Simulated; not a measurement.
# Ga started on an N site and N started on a Ga site in zincblende GaN, 64 atoms, charge 0

How does the host give way around this defect, what does it cost to form, and which levels does it put into the gap? The levels of theory are PBEsol, HSE06 and r²SCAN.

All numbers are computed with an electronic-structure code (PAW, plane waves).

### Step 1. The starting cell

64 atoms (32 N, 32 Ga); a = 8.996 Å, b = 8.996 Å, c = 8.996 Å, α = 90.00°, β = 90.00°, γ = 90.00°. All atoms were shaken off their sites by about 0.02 Å along each axis. Defect site 1: (0.625, 0.625, 0.625). Defect site 2: (0.000, 0.000, 0.000).

The runs, in order: (2) PBEsol relaxation at the single k point (¼, ¼, ¼), on 1 × NVIDIA GB300 Max-Q with 8 threads of Arm Neoverse-V2; (3) HSE06 single point at the single k point (¼, ¼, ¼), on 1 × NVIDIA GB300 Max-Q with 8 threads of Arm Neoverse-V2; (4) r²SCAN single point at the single k point (¼, ¼, ¼), on 1 × NVIDIA GB300 Max-Q with 8 threads of Arm Neoverse-V2.

### Step 2. Relaxation of the positions (PBEsol)

Input file in.yaml:

```yaml
crystal:
  lattice:
    - [8.996242, 0.000000, 0.000000]
    - [0.000000, 8.996242, 0.000000]
    - [0.000000, 0.000000, 8.996242]
  atoms:
    - { symbol: N, position: [0.996249, 0.004326, 0.998229] }
    - { symbol: N, position: [0.125061, 0.126418, 0.127741] }
    - { symbol: N, position: [0.128763, 0.126401, 0.623596] }
    - { symbol: N, position: [0.124643, 0.625861, 0.124981] }
    - { symbol: N, position: [0.122040, 0.623526, 0.624577] }
    - { symbol: N, position: [0.624646, 0.126211, 0.126840] }
    - { symbol: N, position: [0.625425, 0.125291, 0.621281] }
    - { symbol: N, position: [0.626591, 0.623808, 0.124873] }
    - { symbol: N, position: [0.377581, 0.374324, 0.125582] }
    - { symbol: N, position: [0.374107, 0.377835, 0.626509] }
    - { symbol: N, position: [0.378619, 0.872820, 0.127010] }
    - { symbol: N, position: [0.374165, 0.876696, 0.626528] }
    - { symbol: N, position: [0.873397, 0.375256, 0.126575] }
    - { symbol: N, position: [0.877177, 0.372052, 0.622832] }
    - { symbol: N, position: [0.875754, 0.873136, 0.128693] }
    - { symbol: N, position: [0.873475, 0.872784, 0.626863] }
    - { symbol: N, position: [0.373416, 0.124705, 0.372510] }
    - { symbol: N, position: [0.376176, 0.127603, 0.874119] }
    - { symbol: N, position: [0.371513, 0.625791, 0.373713] }
    - { symbol: N, position: [0.373351, 0.624678, 0.878228] }
    - { symbol: N, position: [0.880460, 0.121762, 0.376909] }
    - { symbol: N, position: [0.873549, 0.121621, 0.871206] }
    - { symbol: N, position: [0.876681, 0.621624, 0.375674] }
    - { symbol: N, position: [0.875849, 0.623646, 0.880505] }
    - { symbol: N, position: [0.121890, 0.377959, 0.375807] }
    - { symbol: N, position: [0.125844, 0.374037, 0.876246] }
    - { symbol: N, position: [0.127318, 0.871030, 0.373888] }
    - { symbol: N, position: [0.124261, 0.875157, 0.873719] }
    - { symbol: N, position: [0.622669, 0.375461, 0.373977] }
    - { symbol: N, position: [0.621671, 0.376573, 0.874489] }
    - { symbol: N, position: [0.625009, 0.873609, 0.370668] }
    - { symbol: N, position: [0.623321, 0.873647, 0.874749] }
    - { symbol: Ga, position: [0.999083, 0.994027, 0.503350] }
    - { symbol: Ga, position: [0.997384, 0.496323, 0.000243] }
    - { symbol: Ga, position: [0.999751, 0.497499, 0.499657] }
    - { symbol: Ga, position: [0.500755, 0.002018, 0.001576] }
    - { symbol: Ga, position: [0.496235, 0.001042, 0.500026] }
    - { symbol: Ga, position: [0.500559, 0.500859, 0.003657] }
    - { symbol: Ga, position: [0.499337, 0.495002, 0.501202] }
    - { symbol: Ga, position: [0.625153, 0.624020, 0.627068] }
    - { symbol: Ga, position: [0.252565, 0.250839, 0.999452] }
    - { symbol: Ga, position: [0.251616, 0.250478, 0.501160] }
    - { symbol: Ga, position: [0.246115, 0.750723, 0.997251] }
    - { symbol: Ga, position: [0.250955, 0.748213, 0.500446] }
    - { symbol: Ga, position: [0.753474, 0.250413, 0.997043] }
    - { symbol: Ga, position: [0.750544, 0.250280, 0.496931] }
    - { symbol: Ga, position: [0.748128, 0.750289, 0.001740] }
    - { symbol: Ga, position: [0.751694, 0.749390, 0.497762] }
    - { symbol: Ga, position: [0.249666, 0.000994, 0.248757] }
    - { symbol: Ga, position: [0.249485, 0.002574, 0.750989] }
    - { symbol: Ga, position: [0.248886, 0.499027, 0.247688] }
    - { symbol: Ga, position: [0.253524, 0.500226, 0.746590] }
    - { symbol: Ga, position: [0.750054, 0.999644, 0.253858] }
    - { symbol: Ga, position: [0.750487, 0.996473, 0.750464] }
    - { symbol: Ga, position: [0.752293, 0.498929, 0.252897] }
    - { symbol: Ga, position: [0.753048, 0.497432, 0.749114] }
    - { symbol: Ga, position: [0.002817, 0.252504, 0.247517] }
    - { symbol: Ga, position: [0.997325, 0.250074, 0.746391] }
    - { symbol: Ga, position: [0.996892, 0.745617, 0.248690] }
    - { symbol: Ga, position: [0.997524, 0.747922, 0.752917] }
    - { symbol: Ga, position: [0.499556, 0.250916, 0.249744] }
    - { symbol: Ga, position: [0.506511, 0.249525, 0.750876] }
    - { symbol: Ga, position: [0.498621, 0.748477, 0.250639] }
    - { symbol: Ga, position: [0.501410, 0.748978, 0.748281] }
  symmetry: { detect: false }
kpoints:
  mp_grid: { grid: [1, 1, 1], shift: [0.25, 0.25, 0.25] }
hamiltonian:
  xc: pbesol
scf:
  occupations: { method: fermi_dirac, width: 0.01 }
relax:
  f_tol: 0.03
  max_steps: 80
  escape_saddle: false
  adjacent_minimum: "off"
output:
  forces: true
  eigenvalues: true
  populations: true
```

The run is started by

```bash
> dft run in.yaml --threads 8 --pin off --max-ram 118750MiB --runs-dir r --events-out ev --progress --plain --backend cuda --devices 0,
```

The runs that follow: HSE06 on the final geometry; r²SCAN single point.

Before running it: what results should come out? Wanted: for each run, formation energy; host gap; top filled to lowest empty.

**Answer**, as computed:

| level | time | formation energy (eV) | host gap (eV) | top filled to lowest empty (eV) |
| --- | --- | --- | --- | --- |
| PBEsol, relaxation | 18 s (GPU) | 14.17 | 1.68 | 0.31 |
| HSE06 | 25 s (GPU) | 16.06 | 3.04 | 1.05 |
| r²SCAN | 5 s (GPU) | 15.34 | 2.15 | 0.47 |

```
     quantity                              value
   relaxation  16 recorded steps, 5.88 eV gained
largest shift                        0.49 Å (N1)
```

**What this shows.** Relaxation gains 5.88 eV, with shifts up to 0.49 Å (N1). The formation energy goes from 14.17 eV (PBEsol) to 16.06 eV (HSE06). The reservoirs are the elements' reference phases; where the defect changes the composition, the value depends on that choice. r²SCAN puts 5 localised levels over 0.1 eV inside the gap, at 0.11 (filled), 0.16 (filled), 0.82 (filled), 1.45 (filled) eV (the lowest four), the tightest of them shared by about 7 atoms. Those within 0.2 eV of an edge lie within the error of lining up the edges. The HSE06 single point took about 5.1 times as long as the r²SCAN one on the same kind of device. The one k point lies off Γ, so the host's band edges aren't sampled; a defect level near or above the conduction edge can stay filled here though it would empty into the band on a fuller mesh. The host's edges were read at Γ, so band-like levels at this k point need not coincide with them. Finite-cell errors of some tenths of an eV remain in such numbers.
